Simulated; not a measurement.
# H12C24 in a box: levels of theory

Aim: for H12C24 in a box, compare levels of theory; the runs are relaxing the atoms and single point.

Program: an electronic-structure code. Level of theory: DFT PBE+D3(BJ), scalar-relativistic, plane waves, PAW, and further levels as typed in the inputs. These are calculated values, not measurements.

### Step 1. Starting point

Symmetry: Pmmm, No. 47, orthorhombic system. Conventional cell: a = 11.000 Å, b = 19.268 Å, c = 19.781 Å, α = 90.00°, β = 90.00°, γ = 90.00°. Around C (site symmetry m) lie 3 C at 1.42 Å. C (site symmetry mm2) has 3 C at 1.42 Å as nearest neighbours. C (site symmetry m) has 1 H at 1.09 Å as nearest neighbours. H (site symmetry m) is surrounded by 1 C at 1.09 Å. Only part of the 10 independent sites is listed.

As a file:

```
CELL_PARAMETERS angstrom
19.26763 0.00000 0.00000
0.00000 19.78084 0.00000
0.00000 0.00000 11.00000
ATOMIC_POSITIONS crystal
C 0.56383 0.53589 0.50000
C 0.50000 0.57179 0.50000
C 0.43618 0.53589 0.50000
C 0.43618 0.46411 0.50000
C 0.50000 0.42821 0.50000
C 0.56383 0.46411 0.50000
C 0.69151 0.53589 0.50000
C 0.62768 0.57179 0.50000
C 0.62768 0.42821 0.50000
C 0.69151 0.46411 0.50000
C 0.62767 0.64359 0.50000
C 0.56384 0.67949 0.50000
C 0.50002 0.64359 0.50000
C 0.43617 0.67949 0.50000
C 0.37234 0.64359 0.50000
C 0.37234 0.57181 0.50000
C 0.30850 0.53589 0.50000
C 0.30850 0.46411 0.50000
C 0.37233 0.42821 0.50000
C 0.37234 0.35641 0.50000
C 0.43617 0.32051 0.50000
C 0.49999 0.35641 0.50000
C 0.56384 0.32051 0.50000
C 0.62767 0.35641 0.50000
H 0.74050 0.56345 0.50000
H 0.74050 0.43655 0.50000
H 0.67665 0.67116 0.50000
H 0.56384 0.73459 0.50000
H 0.43615 0.73459 0.50000
H 0.32335 0.67115 0.50000
H 0.25950 0.56343 0.50000
H 0.25951 0.43655 0.50000
H 0.32336 0.32884 0.50000
H 0.43617 0.26541 0.50000
H 0.56386 0.26541 0.50000
H 0.67665 0.32884 0.50000
```

### Step 2. Relaxing the atoms: H12C24 in a box, no spin

Contents of input.yaml:

```yaml
crystal:
  lattice:
    - [19.2676347107, 0.0, 0.0]
    - [0.0, 19.7808449866, 0.0]
    - [0.0, 0.0, 11.0]
  atoms:
    - { symbol: C, position: [0.5638298205, 0.5358933099, 0.5] }
    - { symbol: C, position: [0.5000048575, 0.5717866199, 0.5] }
    - { symbol: C, position: [0.4361798944, 0.5358933099, 0.5] }
    - { symbol: C, position: [0.4361798944, 0.4641066901, 0.5] }
    - { symbol: C, position: [0.5000048575, 0.4282133801, 0.5] }
    - { symbol: C, position: [0.5638298205, 0.4641066901, 0.5] }
    - { symbol: C, position: [0.6915050664, 0.5358933099, 0.5] }
    - { symbol: C, position: [0.6276801034, 0.5717866199, 0.5] }
    - { symbol: C, position: [0.6276801034, 0.4282133801, 0.5] }
    - { symbol: C, position: [0.6915050664, 0.4641066901, 0.5] }
    - { symbol: C, position: [0.6276674435, 0.6435945985, 0.5] }
    - { symbol: C, position: [0.5638424804, 0.6794879084, 0.5] }
    - { symbol: C, position: [0.5000175174, 0.6435945985, 0.5] }
    - { symbol: C, position: [0.4361672345, 0.6794879084, 0.5] }
    - { symbol: C, position: [0.3723422715, 0.6435945985, 0.5] }
    - { symbol: C, position: [0.3723422715, 0.5718079786, 0.5] }
    - { symbol: C, position: [0.3085046485, 0.5358933099, 0.5] }
    - { symbol: C, position: [0.3085046485, 0.4641066901, 0.5] }
    - { symbol: C, position: [0.3723296115, 0.4282133801, 0.5] }
    - { symbol: C, position: [0.3723422715, 0.3564054015, 0.5] }
    - { symbol: C, position: [0.4361672345, 0.3205120916, 0.5] }
    - { symbol: C, position: [0.4999921975, 0.3564054015, 0.5] }
    - { symbol: C, position: [0.5638424804, 0.3205120916, 0.5] }
    - { symbol: C, position: [0.6276674435, 0.3564054015, 0.5] }
    - { symbol: H, position: [0.7404974676, 0.5634452169, 0.5] }
    - { symbol: H, position: [0.7404974676, 0.4365547831, 0.5] }
    - { symbol: H, position: [0.676650124, 0.6711628988, 0.5] }
    - { symbol: H, position: [0.5638424804, 0.7345917223, 0.5] }
    - { symbol: H, position: [0.4361477989, 0.734591719, 0.5] }
    - { symbol: H, position: [0.3233498702, 0.6711465054, 0.5] }
    - { symbol: H, position: [0.2595025324, 0.5634288202, 0.5] }
    - { symbol: H, position: [0.2595122473, 0.4365547831, 0.5] }
    - { symbol: H, position: [0.323359591, 0.3288371012, 0.5] }
    - { symbol: H, position: [0.4361672345, 0.2654082777, 0.5] }
    - { symbol: H, position: [0.5638619161, 0.265408281, 0.5] }
    - { symbol: H, position: [0.676650124, 0.3288371012, 0.5] }
scf:
  occupations: { method: fixed }
output:
  forces: true
  write_density: true
  write_potential: true
  elf: true
  volumetric_format: npy
hamiltonian:
  xc: pbe
  dispersion: d3bj
kpoints:
  mp_grid: { grid: [1, 1, 1] }
relax:
  f_tol: 0.005
  max_steps: 80
```

Started as:

```
$ dft run input.yaml --threads 8 --pin off --max-ram 15360MiB --backend cpu --events-out ev --progress --plain --runs-dir out
```

What it wrote:

```text
Warning: RAYON_NUM_THREADS=8 ignored (pool sized by the plan → 8); use --threads N
Engine: dft, aarch64-unknown-linux-gnu
Pseudopotentials: kind: paw
Pseudopotential: C, paw, valence charge 4, recommended cutoff 420 eV (normal), C.paw
Pseudopotential: H, paw, valence charge 1, recommended cutoff 420 eV (normal), H.paw
Functional definition: PBE
  parameter kappa = 0.804
  parameter beta = 0.06672455060314922
  exchange = pbe_x(kappa = kappa, mu = beta*pi^2/3)
  correlation = pbe_c(beta = beta)
Crystal: 36 atoms, lattice volume = 4192.431 Å³
Basis set: ecut = 420 eV, 81867 PW (Γ), exchange–correlation on 270×270×150 points (8 copies of the dense FFT grid, shifted against one another)
Bands: 90, of which v1, the nominal top of the filled ones, is band 54 counted from 1 (53 counted from 0)
Symmetry: 2 space group operations
Space group: Pm (ITA 6), of the structure as read, at distance tolerance 1.6e-4 Å
k-points: 1
Non-local potential: C, projectors of the file, l = 0: 2, l = 1: 2, l = 2: 1
Non-local potential: H, projectors of the file, l = 0: 2, l = 1: 1
PAW form: soft (Blöchl's): semilocal exchange-correlation on the pseudo side does not see the compensation charge
PAW one-centre angular grid: C, 110 points (default); XC on 64 Gauss nodes
PAW one-centre angular grid: H, 110 points (default); XC on 64 Gauss nodes
Initial density: superposition of atomic densities (neutral atoms: chi_scale 0, normalization atom), corrected by the library's trained network
Initial wavefunctions: pseudopotential atomic-orbital guess
Functional: x = pbe(κ = 0.804, μ = 0.2195149727645171), c = pbe(β = 0.06672455060314922)
SCF iter   1: F=—  HF=-6214.725802 eV  |F-HF|=—  |Δ(HF+E_count)|=         —  Δρ=1.25e-3  dr2=2.38e-1  ethr=1.77e-3  ⟨swp⟩=4.0  Hψ=299  notcnv=0  defer=34
preconditioner: auto → Resta (q_TF=auto, 1.483 Å⁻¹)  ε∞=1.2  [insulator: Δε(μ)=2.742 eV  Ē_g=13.468 eV  n_scr=240 (ndim 8)  ℏωp=5.8 eV  f_vac=0.869  ε∞_Penn≈1.2  vacuum switching on, ρ_ref=1.3e-2 e/Å³]
SCF iter   2: F=—  HF=-6214.703590 eV  |F-HF|=—  |Δ(HF+E_count)|=   2.22e-2  Δρ=1.11e-3  dr2=1.16e-1  ethr=2.20e-4  ⟨swp⟩=2.0  Hψ=142  notcnv=0  defer=34
SCF iter   3: F=—  HF=-6214.682381 eV  |F-HF|=—  |Δ(HF+E_count)|=   2.12e-2  Δρ=4.30e-4  dr2=7.38e-3  ethr=1.07e-4  ⟨swp⟩=2.0  Hψ=96  notcnv=0  defer=34
SCF iter   4: F=—  HF=-6214.687307 eV  |F-HF|=—  |Δ(HF+E_count)|=   4.93e-3  Δρ=1.52e-4  dr2=8.64e-4  ethr=6.83e-6  ⟨swp⟩=2.0  Hψ=102  notcnv=0  defer=34
SCF iter   5: F=—  HF=-6214.689130 eV  |F-HF|=—  |Δ(HF+E_count)|=   1.82e-3  Δρ=3.58e-5  dr2=4.51e-5  ethr=8.00e-7  ⟨swp⟩=2.0  Hψ=105  notcnv=0  defer=34
SCF iter   6: F=—  HF=-6214.688951 eV  |F-HF|=—  |Δ(HF+E_count)|=   1.79e-4  Δρ=1.12e-5  dr2=3.91e-6  ethr=4.17e-8  ⟨swp⟩=2.0  Hψ=141  notcnv=0  defer=33
SCF iter   7: F=—  HF=-6214.688968 eV  |F-HF|=—  |Δ(HF+E_count)|=   1.65e-5  Δρ=3.84e-6  dr2=1.04e-6  ethr=5.79e-10  ⟨swp⟩=10.0  Hψ=553  notcnv=0
SCF iter   8: F=-6214.688968 eV  HF=-6214.688968 eV  |F-HF|=4.69e-8  |Δ(HF+E_count)|=   3.75e-7  Δρ=1.88e-6  dr2=1.79e-7  ethr=5.79e-10  ⟨swp⟩=10.0  Hψ=517  notcnv=0
SCF 1 converged in 8 iterations: F = -6214.688968 eV  dr2 = 1.79e-7
relax step   1: F+E_penalty+E_count = -6214.68896784 eV  Δ(F+E_penalty+E_count) = +0.000e0 eV  max|allowed force component| = 2.061e0 eV/Å  Δτ_max = 0.0000 Å  (8 SCF iters, dr2 threshold 6.25e-7 eV, accepted)
[... 10 lines left out ...]
relax step   2: F+E_penalty+E_count = -6214.95501350 eV  Δ(F+E_penalty+E_count) = -2.660e-1 eV  max|allowed force component| = 8.522e-1 eV/Å  Δτ_max = 0.0168 Å  (5 SCF iters, dr2 threshold 1.00e-4 eV, accepted)
[... 16 lines left out ...]
relax step   4: F+E_penalty+E_count = -6215.00187988 eV  Δ(F+E_penalty+E_count) = -2.027e-6 eV  max|allowed force component| = 2.882e-2 eV/Å  Δτ_max = 0.0000 Å  (5 SCF iters, accepted)
[... 8 lines left out ...]
relax step   5: F+E_penalty+E_count = -6215.00207425 eV  Δ(F+E_penalty+E_count) = -1.944e-4 eV  max|allowed force component| = 4.983e-3 eV/Å  Δτ_max = 0.0019 Å  (6 SCF iters, accepted)
NSCF: frozen V_eff on 1 k-points
[... 1 line left out ...]
WARN: The output density's exchange-correlation potential varies sharply where the density is thin. Do not read a vacuum level from v_tot or v_xc, or from such a field of the output density. On a cell that repeats whose density bears no net charge and no dipole along the vacuum's axis use v_es (v_loc + v_h of the components); under efield.dipole_correction with no amplitude use v_es + v_field, which holds any external_charges[].barrier, or the levels of the report's work_function block, which leave it out; under a non-zero efield.amplitude the vacuum is tilted and has no level; on a cell that repeats and bears such a dipole with no correction it is tilted too, and efield.dipole_correction with no amplitude gives each side of its ramp a level where efield: is served; in a cell that repeats whose density bears a net charge (total_charge, or a fill off its count) it is curved and has none; of a slab under crystal.periodic whose density bears no net charge use v_es, which has a level on each side, short of where the two are joined; of another it falls or rises all the way out and has none; of a slab beside external_charges read slab_vacuum_level instead, which it has where they leave it neutral. The grid or the basis barely resolves most such structure, and the values can differ between equally converged runs; as a rule a tighter scf.convergence.dr2_threshold does not remove it. Where the density itself ripples (under the LDA too) a higher basis.ecutwfc lessens it. The files hold the spikes' plane waves up to the density's cutoff. Files: v_tot_of_output_density and the like, and their columns of v_z.tsv (output.write_potential); v_xc_of_output_density and the like, and their columns of v_comp_z.tsv (output.write_potential_components). Measured: with its Gaussian average of σ = 0.25 Å subtracted twice, the exchange-correlation potential is over 0.1 eV at 220 of the grid points where the equally averaged density (valence and model cores) is under 1e-3 e/Å³, and 0.309 eV at the most among them, at an averaged density of 2.0e-6 e/Å³. The input density's (outcome.potential() and, of a run that writes arrays, v_tot and v_xc) is over 0.1 eV, so measured, at 216 points of its own thin density, 0.313 eV at the most. See output.write_potential in the manual, Limitations
SCF converged after 6 iterations
Free energy (F): -6215.002074 eV
Harris-Foulkes:  -6215.002074 eV  (|F-HF|=5.86e-9)
Internal energy: -6215.002074 eV  (E = F + TS)
E sigma→0 (E₀):  -6215.002074 eV
Fermi energy:    -4.633019 eV
--- Per-component energies (eV) ---
  E_band       = -1281.192268
  E_kinetic    = 2336.312462
  E_local      = -29676.463644  (includes V_loc(G=0)·N_el)
  E_nonlocal   = 677.339357
  E_hartree    = 13555.817212
  E_xc         = -1255.325962
  E_vxc        = -1558.468739  (∫ρ·V_xc dr)
  E_paw        = -2390.960871  (= ΣΔE_a)
  E_vpaw       = -171.529932  (= ΣTr[D̂ρ^β])
  E_aug_tail   = -0.016318  (compensation charges beyond the density's cutoff)
  E_ewald      = 10539.959430
  E_disp       = -1.663740  (pairwise vdW)
  E_smearing   = -0.000000  (= −TS)
  E_closure    = -0.000000  (closes the sum)
  Σ components = -6215.002074   (vs F -6215.002074, Δ=0.00e0)
--- Forces (eV/Å), atoms counted from 1 ---
  atom   1  C     -0.00160472    -0.00091837     0.00000000
  atom   2  C     -0.00002201    -0.00191542     0.00000000
  atom   3  C      0.00160429    -0.00092118    -0.00000000
  atom   4  C      0.00158929     0.00087919    -0.00000000
  atom   5  C      0.00001762     0.00190183    -0.00000000
  atom   6  C     -0.00159578     0.00091770     0.00000000
  atom   7  C     -0.00364251    -0.00283248     0.00000000
  atom   8  C     -0.00123049    -0.00063120     0.00000000
  atom   9  C     -0.00124830     0.00062574     0.00000000
  atom  10  C     -0.00365724     0.00283479     0.00000000
  atom  11  C     -0.00419577    -0.00185829     0.00000000
  atom  12  C      0.00056254    -0.00467595    -0.00000000
  atom  13  C      0.00002378    -0.00136596    -0.00000000
  atom  14  C     -0.00060067    -0.00470311     0.00000000
  atom  15  C      0.00422264    -0.00176438    -0.00000000
  atom  16  C      0.00116439    -0.00071840    -0.00000000
  atom  17  C      0.00372989    -0.00275609    -0.00000000
  atom  18  C      0.00365405     0.00275247    -0.00000000
  atom  19  C      0.00121341     0.00070361    -0.00000000
  atom  20  C      0.00420063     0.00178862    -0.00000000
  atom  21  C     -0.00066317     0.00475823     0.00000000
  atom  22  C      0.00005854     0.00135522    -0.00000000
  atom  23  C      0.00055698     0.00480479    -0.00000000
  atom  24  C     -0.00415270     0.00186734     0.00000000
  atom  25  H      0.00404318     0.00255262    -0.00000000
  atom  26  H      0.00402132    -0.00252793    -0.00000000
  atom  27  H      0.00428697     0.00221673    -0.00000000
  atom  28  H     -0.00019894     0.00486500     0.00000000
  atom  29  H      0.00020076     0.00488501    -0.00000000
  atom  30  H     -0.00425615     0.00221142     0.00000000
  atom  31  H     -0.00404906     0.00257655     0.00000000
  atom  32  H     -0.00403057    -0.00256167     0.00000000
  atom  33  H     -0.00426313    -0.00221489     0.00000000
  atom  34  H      0.00016881    -0.00494498    -0.00000000
  atom  35  H     -0.00019747    -0.00498255     0.00000000
  atom  36  H      0.00429154    -0.00219787    -0.00000000
  max |Σ_I F_I| component: 6.15e-6 eV/Å
--- Band table (eV) ---
[... 1 line left out ...]
--- Relaxed structure (5 steps of the walk, 5 accepted, 0 SCFs on fresh bases) ---
  F+E_penalty+E_count = -6215.00207425 eV   max|allowed force component| = 4.983e-3 eV/Å
  atoms:
    - { symbol: C, position: [0.5640695635909975, 0.536028498790157, 0.5000000000000001] }
    - { symbol: C, position: [0.5000041088356447, 0.5720563864337039, 0.5000000000000001] }
    - { symbol: C, position: [0.4359392367581023, 0.5360275407967314, 0.5000000000000001] }
    - { symbol: C, position: [0.43593985288543186, 0.46397101307095157, 0.5000000000000001] }
    - { symbol: C, position: [0.5000052767844703, 0.4279431655829947, 0.5000000000000001] }
    - { symbol: C, position: [0.5640701683026579, 0.4639719537958631, 0.5000000000000001] }
    - { symbol: C, position: [0.6911601627931991, 0.5347445453584552, 0.5000000000000001] }
    - { symbol: C, position: [0.6280589002644429, 0.5720147474165085, 0.5000000000000001] }
    - { symbol: C, position: [0.6280600908038368, 0.4279865985055832, 0.5000000000000001] }
    - { symbol: C, position: [0.6911607825383306, 0.46525769304721004, 0.5000000000000001] }
    - { symbol: C, position: [0.6264714966277811, 0.6438792112048413, 0.5000000000000001] }
    - { symbol: C, position: [0.564690897349071, 0.6786221460326385, 0.5000000000000001] }
    - { symbol: C, position: [0.5000034188143629, 0.6440279569400228, 0.5000000000000001] }
    - { symbol: C, position: [0.43531539687253185, 0.6786210973363958, 0.5000000000000001] }
    - { symbol: C, position: [0.3735353336818945, 0.6438771227928669, 0.5000000000000001] }
    - { symbol: C, position: [0.37194928875778077, 0.5720127740667611, 0.5000000000000001] }
    - { symbol: C, position: [0.3088485582884965, 0.534741499517093, 0.5000000000000001] }
    - { symbol: C, position: [0.30884922481644916, 0.4652547717772978, 0.5000000000000001] }
    - { symbol: C, position: [0.37195056607140614, 0.4279845820139279, 0.5000000000000001] }
    - { symbol: C, position: [0.37353791436273376, 0.35612020878427036, 0.5000000000000001] }
    - { symbol: C, position: [0.43531860261132743, 0.32137727682759687, 0.5000000000000001] }
    - { symbol: C, position: [0.5000058416108756, 0.3559716017146916, 0.5000000000000001] }
    - { symbol: C, position: [0.564693802009876, 0.3213782619099295, 0.5000000000000001] }
    - { symbol: C, position: [0.6264738125511263, 0.3561220987312602, 0.5000000000000001] }
    - { symbol: H, position: [0.740095984139453, 0.5624975167010275, 0.5000000000000001] }
    - { symbol: H, position: [0.7400970601104536, 0.4375053962698118, 0.5000000000000001] }
    - { symbol: H, position: [0.6756142237922231, 0.6712829773353646, 0.5000000000000001] }
    - { symbol: H, position: [0.5644838584592172, 0.733778851792698, 0.5000000000000001] }
    - { symbol: H, position: [0.4355214955451287, 0.7337777737587141, 0.5000000000000001] }
    - { symbol: H, position: [0.3243920415088841, 0.671280020052227, 0.5000000000000001] }
    - { symbol: H, position: [0.25991220850244445, 0.5624935329747501, 0.5000000000000001] }
    - { symbol: H, position: [0.25991334571795327, 0.437501856064323, 0.5000000000000001] }
    - { symbol: H, position: [0.3243950936482948, 0.32871653297690895, 0.5000000000000001] }
    - { symbol: H, position: [0.43552602723555567, 0.2662206812278915, 0.5000000000000001] }
    - { symbol: H, position: [0.5644875426219337, 0.26622171920917836, 0.5000000000000001] }
    - { symbol: H, position: [0.6756169138356327, 0.3287189577893549, 0.5000000000000001] }
```

Wall time 21 s (8 threads of Arm Neoverse V2, shared host); peak memory 2.1 GiB.

Step by step:

| step | energy from step 1 (eV/cell) | largest force component (eV/Å) |
| --- | --- | --- |
| 1 | 0.0000 | 2.0607 |
| 2 | -0.2660 | 0.8522 |
| 3 | -0.3129 | 0.0287 |
| 4 | -0.3129 | 0.0288 |
| 5 | -0.3131 | 0.0050 |

Step 1 is the start.

Density in a lattice plane of the grid's cell (edges 19.27 and 19.78 Å, at 0.500 of the third edge), which holds C and H.

Ten even steps from ' ' (0.00 e/Å³) to '@' (1.96 e/Å³):
```
                                                
                                                
                                                
                                                
                    ....  ....                  
                ....**++..++**....              
                **@@####@@####@@**              
                ::@@..::@@::..@@::              
            ==@@@@##@@@@##@@@@##@@@@==          
              ##++  **++  ++**  ++##            
            ==@@@@##@@@@##@@@@##@@@@==          
                ::@@..::@@::..@@::              
                **@@####@@####@@**              
                ....**++..++**....              
                    ....  ....                  
                                                
                                                
                                                
                                                
                                                
```
Columns run along the first of these edges and rows up along the second, over one cell in 24 and 20 even steps from the bottom left corner. Atoms in the plane (fractional): C at (0.56, 0.54), C at (0.50, 0.57), C at (0.44, 0.54), C at (0.44, 0.46), C at (0.50, 0.43), C at (0.56, 0.46), C at (0.69, 0.53), C at (0.63, 0.57), C at (0.63, 0.43), C at (0.69, 0.47), C at (0.63, 0.64), C at (0.56, 0.68), C at (0.50, 0.64), C at (0.44, 0.68), C at (0.37, 0.64), C at (0.37, 0.57), C at (0.31, 0.53), C at (0.31, 0.47), C at (0.37, 0.43), C at (0.37, 0.36), C at (0.44, 0.32), C at (0.50, 0.36), C at (0.56, 0.32), C at (0.63, 0.36), H at (0.74, 0.56), H at (0.74, 0.44), H at (0.68, 0.67), H at (0.56, 0.73), H at (0.44, 0.73), H at (0.32, 0.67), H at (0.26, 0.56), H at (0.26, 0.44), H at (0.32, 0.33), H at (0.44, 0.27), H at (0.56, 0.27), H at (0.68, 0.33).

ELF in the same plane.

Values, 12 rows by 12 columns:
```
0.00 0.00 0.00 0.00 0.00 0.00 0.00 0.00 0.00 0.00 0.00 0.00
0.00 0.00 0.00 0.00 0.00 0.13 0.00 0.13 0.00 0.00 0.00 0.00
0.00 0.00 0.00 0.06 0.01 0.99 0.02 0.99 0.01 0.06 0.00 0.00
0.00 0.00 0.00 0.10 1.00 0.74 0.54 0.74 1.00 0.10 0.00 0.00
0.00 0.00 0.22 1.00 0.57 0.49 0.28 0.49 0.57 1.00 0.22 0.00
0.00 0.00 0.00 0.10 0.69 0.80 0.04 0.80 0.69 0.10 0.00 0.00
0.00 0.00 0.22 1.00 0.57 0.49 0.28 0.49 0.57 1.00 0.22 0.00
0.00 0.00 0.00 0.10 1.00 0.74 0.54 0.74 1.00 0.10 0.00 0.00
0.00 0.00 0.00 0.06 0.01 0.99 0.02 0.99 0.01 0.06 0.00 0.00
0.00 0.00 0.00 0.00 0.00 0.13 0.00 0.13 0.00 0.00 0.00 0.00
0.00 0.00 0.00 0.00 0.00 0.00 0.00 0.00 0.00 0.00 0.00 0.00
0.00 0.00 0.00 0.00 0.00 0.00 0.00 0.00 0.00 0.00 0.00 0.00
```
Columns run along the first of these edges and rows up along the second, over one cell in 12 and 12 even steps from the bottom left corner. Atoms in the plane (fractional): C at (0.56, 0.54), C at (0.50, 0.57), C at (0.44, 0.54), C at (0.44, 0.46), C at (0.50, 0.43), C at (0.56, 0.46), C at (0.69, 0.53), C at (0.63, 0.57), C at (0.63, 0.43), C at (0.69, 0.47), C at (0.63, 0.64), C at (0.56, 0.68), C at (0.50, 0.64), C at (0.44, 0.68), C at (0.37, 0.64), C at (0.37, 0.57), C at (0.31, 0.53), C at (0.31, 0.47), C at (0.37, 0.43), C at (0.37, 0.36), C at (0.44, 0.32), C at (0.50, 0.36), C at (0.56, 0.32), C at (0.63, 0.36), H at (0.74, 0.56), H at (0.74, 0.44), H at (0.68, 0.67), H at (0.56, 0.73), H at (0.44, 0.73), H at (0.32, 0.67), H at (0.26, 0.56), H at (0.26, 0.44), H at (0.32, 0.33), H at (0.44, 0.27), H at (0.56, 0.27), H at (0.68, 0.33).

Both are smooth fields of the valence electrons: close to the nuclei they are not physical.

The highest ELF values outside the cores: 1.00 at H; 0.94 on the C–C line, 0.7 Å from C.

[end of part 1 of 2]
